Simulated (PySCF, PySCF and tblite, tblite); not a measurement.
# C₈H₉N: conformers and averaged spectra, part 2 of 2

PySCF and tblite. Atoms count from 0.

## (7) Single-point energy, conformer 2: B3LYP/def2-SVP in acetonitrile

What the job is given:

```
{"job": {"xc": "B3LYP", "basis": "def2-SVP", "solvent": "acetonitrile", "kind": "sp"}, "charge": 0, "multiplicity": 1}
C      2.279927     0.739380     0.158978
C      1.933529    -0.498994    -0.137168
C      0.524208    -0.972637    -0.359706
C     -0.001615    -1.637559     0.894813
N     -1.045945    -1.122230     1.389988
C     -1.451270    -0.041485     0.590170
C     -2.526406     0.686697     0.888035
C     -0.519559     0.102878    -0.544434
C     -0.582881     0.978393    -1.537759
H      3.307685     1.010110     0.330209
H      1.555146     1.532741     0.233507
H      2.681728    -1.279089    -0.197733
H      0.517192    -1.687380    -1.191249
H      0.483448    -2.481812     1.356906
H     -3.114876     0.457032     1.757498
H     -2.835700     1.515566     0.277489
H     -1.369154     1.710482    -1.599871
H      0.155784     0.994227    -2.321330
```

The program printed:

```text
coarse grid: 15336 points
cycle   1  E = -364.5421278825  dE =  1.324e+00  |g| = 4.783e-01  |ddm| = 4.949e+00
cycle   2  E = -364.5050048609  dE =  3.712e-02  |g| = 6.277e-01  |ddm| = 1.164e+00
cycle   3  E = -364.5991718647  dE = -9.417e-02  |g| = 1.447e-01  |ddm| = 6.771e-01
cycle   4  E = -364.6044254149  dE = -5.254e-03  |g| = 3.243e-02  |ddm| = 1.841e-01
cycle   5  E = -364.6046667585  dE = -2.413e-04  |g| = 1.010e-02  |ddm| = 4.710e-02
cycle   6  E = -364.6046912659  dE = -2.451e-05  |g| = 3.179e-03  |ddm| = 1.380e-02
cycle   7  E = -364.6046934850  dE = -2.219e-06  |g| = 1.004e-03  |ddm| = 4.106e-03
final grid: 149008 points
cycle   8  E = -364.6768715507  dE = -4.955e-05  |g| = 5.265e-03  |ddm| = 4.465e-02
cycle   9  E = -364.6768705587  dE =  9.920e-07  |g| = 5.680e-03  |ddm| = 1.425e-02
cycle  10  E = -364.6768793304  dE = -8.772e-06  |g| = 1.117e-03  |ddm| = 7.798e-03
cycle  11  E = -364.6768796402  dE = -3.097e-07  |g| = 1.767e-04  |ddm| = 1.164e-03
cycle  12  E = -364.6768796467  dE = -6.554e-09  |g| = 7.885e-05  |ddm| = 2.787e-04
cycle  13  E = -364.6768796483  dE = -1.628e-09  |g| = 1.710e-05  |ddm| = 1.077e-04
cycle  14  E = -364.6768796484  dE = -6.150e-11  |g| = 7.912e-06  |ddm| = 2.535e-05
converged SCF energy = -364.6768796484
```

Wall time 26 s (1 thread of AMD EPYC, shared host); peak memory 0.7 GiB.

In short: HOMO -6.29 eV, LUMO -1.43 eV; dipole 2.80 D.

## (8) Shieldings, conformer 3: KT3/pcSseg-1 in acetonitrile

What the job is given:

```
{"job": {"xc": "KT3", "basis": "pcSseg-1", "solvent": "acetonitrile", "kind": "nmr", "pop": false}, "charge": 0, "multiplicity": 1}
C      2.555299    -0.283544    -0.332540
C      1.794422    -0.077253     0.725981
C      0.494301     0.675564     0.699838
C      0.335650     1.597703    -0.481942
N     -0.654407     1.363960    -1.237321
C     -1.355907     0.252898    -0.742791
C     -2.446693    -0.215241    -1.347690
C     -0.696762    -0.238711     0.482380
C     -1.054434    -1.265873     1.239133
H      3.467410    -0.852180    -0.269758
H      2.299628     0.106256    -1.304277
H      2.068701    -0.488889     1.688276
H      0.387658     1.240162     1.634055
H      1.012796     2.412644    -0.680506
H     -2.817575     0.255075    -2.240068
H     -2.983768    -1.065832    -0.968921
H     -1.914644    -1.867952     1.004491
H     -0.500434    -1.542471     2.120005
```

The program printed:

```text
coarse grid: 15336 points
cycle   1  E = -370.7628890976  dE =  1.177e+00  |g| = 5.710e-01  |ddm| = 4.244e+00
cycle   2  E = -370.6739154455  dE =  8.897e-02  |g| = 8.129e-01  |ddm| = 1.572e+00
cycle   3  E = -370.8364973257  dE = -1.626e-01  |g| = 2.542e-01  |ddm| = 1.006e+00
cycle   4  E = -370.8539054679  dE = -1.741e-02  |g| = 3.595e-02  |ddm| = 2.653e-01
cycle   5  E = -370.8541893824  dE = -2.839e-04  |g| = 1.438e-02  |ddm| = 5.620e-02
cycle   6  E = -370.8542354577  dE = -4.608e-05  |g| = 5.989e-03  |ddm| = 1.792e-02
cycle   7  E = -370.8542442692  dE = -8.811e-06  |g| = 2.065e-03  |ddm| = 6.670e-03
final grid: 149008 points
cycle   8  E = -370.8404761513  dE = -2.658e-04  |g| = 6.625e-03  |ddm| = 9.481e-02
cycle   9  E = -370.8404533932  dE =  2.276e-05  |g| = 1.113e-02  |ddm| = 1.902e-02
cycle  10  E = -370.8404850743  dE = -3.168e-05  |g| = 2.429e-03  |ddm| = 1.328e-02
cycle  11  E = -370.8404865671  dE = -1.493e-06  |g| = 5.582e-04  |ddm| = 2.204e-03
cycle  12  E = -370.8404866211  dE = -5.400e-08  |g| = 3.009e-04  |ddm| = 6.286e-04
cycle  13  E = -370.8404866447  dE = -2.362e-08  |g| = 6.765e-05  |ddm| = 3.391e-04
cycle  14  E = -370.8404866457  dE = -9.171e-10  |g| = 2.809e-05  |ddm| = 8.344e-05
converged SCF energy = -370.8404866457

GIAO shielding tensors (ppm)
atom      isotropic    diamagn.    paramagn.     s11        s22        s33       span
  0 C       73.423     256.109    -182.686    -23.147     79.137    164.279    187.425
  1 C       49.828     255.645    -205.817    -58.331     55.450    152.365    210.697
  2 C      125.053     251.495    -126.443    110.369    124.104    140.686     30.317
  3 C       19.589     255.198    -235.609    -69.709     21.023    107.452    177.161
  4 N      -83.446     334.752    -418.198   -352.002    -98.581    200.245    552.247
  5 C       28.934     254.703    -225.769    -56.797     49.909     93.690    150.487
  6 C       84.293     254.471    -170.178      0.013     85.235    167.632    167.619
  7 C       42.395     262.630    -220.235    -50.438     44.588    133.035    183.473
  8 C       80.683     254.942    -174.259    -12.911     82.604    172.358    185.269
  9 H       26.492      28.848      -2.356     24.377     25.578     29.522      5.146
 10 H       26.840      33.438      -6.598     24.004     25.340     31.176      7.173
 11 H       25.290      32.156      -6.866     23.895     24.761     27.214      3.319
 12 H       27.414      31.595      -4.181     25.003     25.836     31.403      6.401
 13 H       24.018      31.932      -7.914     22.126     23.433     26.496      4.371
 14 H       26.077      28.897      -2.819     24.093     24.877     29.263      5.170
 15 H       26.072      32.441      -6.368     24.357     24.671     29.189      4.833
 16 H       25.783      32.287      -6.504     24.166     24.318     28.866      4.700
 17 H       26.261      32.348      -6.087     23.843     24.471     30.469      6.626
```

It took 58 s on 1 thread of AMD EPYC, shared host; peak memory 0.81 GiB.

Key values: HOMO -5.62 eV, LUMO -2.20 eV; dipole 2.89 D.

## (9) Single-point energy, conformer 3: B3LYP/def2-SVP in acetonitrile

Changed since step 8:

```diff
@@ -1,2 +1,2 @@
-{"job": {"xc": "KT3", "basis": "pcSseg-1", "solvent": "acetonitrile", "kind": "nmr", "pop": false}, "charge": 0, "multiplicity": 1}
+{"job": {"xc": "B3LYP", "basis": "def2-SVP", "solvent": "acetonitrile", "kind": "sp"}, "charge": 0, "multiplicity": 1}
 C      2.555299    -0.283544    -0.332540
```

The program printed:

```text
coarse grid: 15336 points
cycle   1  E = -364.5438393201  dE =  1.321e+00  |g| = 4.731e-01  |ddm| = 4.940e+00
cycle   2  E = -364.5119556138  dE =  3.188e-02  |g| = 6.075e-01  |ddm| = 1.115e+00
cycle   3  E = -364.5996953974  dE = -8.774e-02  |g| = 1.436e-01  |ddm| = 6.462e-01
cycle   4  E = -364.6048488872  dE = -5.153e-03  |g| = 3.118e-02  |ddm| = 1.810e-01
cycle   5  E = -364.6050757240  dE = -2.268e-04  |g| = 8.871e-03  |ddm| = 4.364e-02
cycle   6  E = -364.6050939017  dE = -1.818e-05  |g| = 3.259e-03  |ddm| = 1.267e-02
cycle   7  E = -364.6050963381  dE = -2.436e-06  |g| = 8.628e-04  |ddm| = 3.878e-03
final grid: 149008 points
cycle   8  E = -364.6769497506  dE = -4.845e-05  |g| = 5.133e-03  |ddm| = 4.342e-02
cycle   9  E = -364.6769489924  dE =  7.583e-07  |g| = 5.492e-03  |ddm| = 1.334e-02
cycle  10  E = -364.6769570808  dE = -8.088e-06  |g| = 1.108e-03  |ddm| = 7.157e-03
cycle  11  E = -364.6769573847  dE = -3.040e-07  |g| = 1.625e-04  |ddm| = 1.134e-03
cycle  12  E = -364.6769573904  dE = -5.692e-09  |g| = 6.811e-05  |ddm| = 2.392e-04
cycle  13  E = -364.6769573916  dE = -1.183e-09  |g| = 1.943e-05  |ddm| = 9.227e-05
cycle  14  E = -364.6769573917  dE = -8.708e-11  |g| = 7.228e-06  |ddm| = 2.637e-05
converged SCF energy = -364.6769573917
```

Run time: 28 s. Hardware: 1 thread of AMD EPYC, shared host; peak memory 0.67 GiB.

Key values: HOMO -6.29 eV, LUMO -1.37 eV; dipole 2.86 D.

## (10) Averages: properties at KT3/pcSseg-1 in acetonitrile

What the job is given:

```
{"job": {"study": "conf", "smiles": "C=C[C@H]1C=NC(=C)C1=C", "search": {"seed": 3738, "n_embed": 60, "ff_keep": 14, "window": 3.0, "nmax": 9, "temps": [180, 230, 298.15, 330, 400], "t_ref": 298.15, "order": 0.001}, "level": {"nmr": {"xc": "KT3", "basis": "pcSseg-1", "solvent": "acetonitrile"}, "sp": {"xc": "B3LYP", "basis": "def2-SVP", "solvent": "acetonitrile"}}, "kind": "conf"}, "charge": 0, "multiplicity": 1}
C      2.933615     0.412811     0.529133
C      1.704156    -0.033604     0.706272
C      0.685973    -0.158343    -0.385372
C      0.249801    -1.593137    -0.582348
N     -0.983168    -1.822157    -0.408765
C     -1.631803    -0.624207    -0.069012
C     -2.942319    -0.576778     0.166178
C     -0.644025     0.471443    -0.030559
C     -0.850958     1.745661     0.269259
H      3.633886     0.483021     1.343759
H      3.291998     0.728639    -0.437388
H      1.362052    -0.344307     1.684872
H      1.093883     0.245823    -1.318175
H      0.938579    -2.379754    -0.843699
H     -3.539840    -1.467694     0.099105
H     -3.437322     0.341097     0.426797
H     -1.828573     2.118041     0.521015
H     -0.044693     2.459765     0.272778
```

The program printed:

```text
conformer  sym    E(xTB)   E(DFT)   G(298.15 K)  weight  dipole/D
    1     C1      0.000    0.000    0.000   0.7740    2.675
    2     C1      0.559    1.062    1.101   0.1207    2.801
    3     C1      0.989    1.195    1.182   0.1053    2.858

mean shielding (ppm) by class
class atoms           180 K      230 K   298.15 K      330 K      400 K
  0 C  0             72.309     72.331     72.361     72.374     72.398
  1 C  1             52.623     52.543     52.437     52.393     52.312
  2 C  2            120.446    120.661    120.939    121.052    121.259
  3 C  3             20.536     20.588     20.649     20.673     20.715
  4 N  4            -77.007    -76.846    -76.665    -76.597    -76.479
  5 C  5             28.645     28.643     28.642     28.642     28.642
  6 C  6             84.932     84.907     84.874     84.861     84.836
  7 C  7             43.655     43.716     43.789     43.816     43.866
  8 C  8             78.684     78.705     78.736      78.75     78.775
  9 H  9             26.451     26.448     26.445     26.443     26.441
 10 H  10            26.402     26.418      26.44     26.449     26.465
 11 H  11             26.23     26.166     26.085     26.052     25.992
 12 H  12            27.528     27.514     27.498     27.491     27.479
 13 H  13            24.247     24.237     24.225      24.22     24.211
 14 H  14            26.096     26.095     26.093     26.092     26.091
 15 H  15            26.094     26.091     26.088     26.087     26.084
 16 H  16            25.633     25.631      25.63     25.629     25.628
 17 H  17            26.225     26.225     26.225     26.225     26.225
```

The search (ETKDG and KDG, MMFF94s, GFN2-xTB) embedded 60 structures, kept 3 distinct ones after the force field and 3 after xTB; 3 were carried on (window 3.0 kcal/mol at the search's own energies). Energies: B3LYP/def2-SVP in acetonitrile with D3(BJ).

The conformers at 298 K:

| no. | group | mirror pair | ΔE xTB | ΔE DFT | ΔG | weight (%) | μ (D) | C0–C1–C2–C3 (°) | A, B, C (GHz) |
| --- | --- | --- | --- | --- | --- | --- | --- | --- | --- |
| 1 | C1 | no | 0.00 | 0.00 | 0.00 | 77.4 | 2.67 | 118 | 3.24, 1.30, 0.99 |
| 2 | C1 | no | 0.56 | 1.06 | 1.10 | 12.1 | 2.80 | -99 | 2.66, 1.53, 1.18 |
| 3 | C1 | no | 0.99 | 1.20 | 1.18 | 10.5 | 2.86 | -21 | 2.73, 1.49, 1.14 |

Energies in kcal/mol. ΔG holds xTB vibrations and rotation, symmetry numbers and mirror pairs.

Weights (%) by temperature:

| no. | 180 K | 230 K | 298 K | 330 K | 400 K |
| --- | --- | --- | --- | --- | --- |
| 1 | 92.2 | 85.7 | 77.4 | 74.1 | 68.0 |
| 2 | 4.4 | 7.9 | 12.1 | 13.7 | 16.7 |
| 3 | 3.4 | 6.5 | 10.5 | 12.2 | 15.3 |

How the weights hang on the way they are made:

| scheme | 1 | 2 | 3 | mean μ (D) |
| --- | --- | --- | --- | --- |
| DFT free energy | 77 | 12 | 11 | 2.71 |
| DFT energy, symmetry counted | 77 | 13 | 10 | 2.71 |
| DFT energy alone | 77 | 13 | 10 | 2.71 |
| xTB energy, symmetry counted | 63 | 25 | 12 | 2.73 |
| xTB free energy | 64 | 23 | 12 | 2.73 |
| lowest conformer only | 100 | 0 | 0 | 2.67 |
| equal weights | 33 | 33 | 33 | 2.78 |
| conformers found from three starts alone | 88 | 0 | 12 | 2.70 |

Shifts against references run at the same level (¹³C TMS 185.5, ¹H TMS 31.74 ppm of shielding), by class of atoms, at 298 K:

| atoms | environment | no. 1 | no. 2 | no. 3 | average |
| --- | --- | --- | --- | --- | --- |
| C3 | C=N carbon | 165.1 | 162.8 | 165.9 | 164.9 |
| C5 | fully substituted alkene carbon | 156.9 | 157.2 | 156.6 | 156.9 |
| C7 | fully substituted alkene carbon | 142.0 | 139.1 | 143.1 | 141.7 |
| C1 | alkene CH | 132.8 | 132.6 | 135.7 | 133.1 |
| C0 | terminal =CH2 carbon | 113.3 | 113.6 | 112.1 | 113.2 |
| C8 | terminal =CH2 carbon | 106.9 | 108.1 | 104.9 | 106.8 |
| C6 | terminal =CH2 carbon | 100.6 | 100.7 | 101.2 | 100.7 |
| C2 | allylic sp3 CH | 65.3 | 63.4 | 60.5 | 64.6 |
| H13 | hydrogen on a C=N carbon | 7.48 | 7.54 | 7.72 | 7.51 |
| H16 | hydrogen on a terminal =CH2 carbon | 6.10 | 6.28 | 5.96 | 6.11 |
| H11 | hydrogen on an alkene CH | 5.43 | 6.38 | 6.45 | 5.65 |
| H15 | hydrogen on a terminal =CH2 carbon | 5.64 | 5.69 | 5.67 | 5.65 |
| H14 | hydrogen on a terminal =CH2 carbon | 5.64 | 5.67 | 5.66 | 5.65 |
| H17 | hydrogen on a terminal =CH2 carbon | 5.51 | 5.55 | 5.48 | 5.51 |
| H10 | hydrogen on a terminal =CH2 carbon | 5.36 | 5.28 | 4.90 | 5.30 |
| H9 | hydrogen on a terminal =CH2 carbon | 5.29 | 5.40 | 5.25 | 5.29 |
| H12 | hydrogen on an allylic sp3 CH | 4.20 | 4.47 | 4.32 | 4.24 |
| N4 | imine nitrogen | -77.2 (σ) | -67.0 (σ) | -83.4 (σ) | -76.7 (σ) |

Effective distances for nuclear Overhauser effects, ⟨r⁻⁶⟩^(−1/6) over all pairs of two classes (Å): H9···H10 1.83; H16···H17 1.83; H14···H15 1.84; H15···H16 2.40; H9···H11 2.44; H10···H12 2.51; H12···H13 2.67; H11···H12 2.80.

## (11) What came out

This closing draws on all 2 parts.

```
                                          quantity                                                      value
                                        conformers        3; the first in weight is no. 1 (C1), 77 % at 298 K
                           root-mean-square dipole                                                     2.71 D
averaged ¹³C shifts (KT3/pcSseg-1 in acetonitrile)  164.9, 156.9, 141.7, 133.1, 113.2, 106.8, 100.7, 64.6 ppm
 averaged ¹H shifts (KT3/pcSseg-1 in acetonitrile)   7.51, 6.11, 5.65, 5.65, 5.65, 5.51, 5.30, 5.29, 4.24 ppm
```

In words: At 298 K conformer 1 holds 77 % of the ensemble (92 % at 180 K, 68 % at 400 K). Among conformers over 5 %, H11 differs by 1.02 ppm, while the average moves by 0.24 ppm from 180 to 400 K.
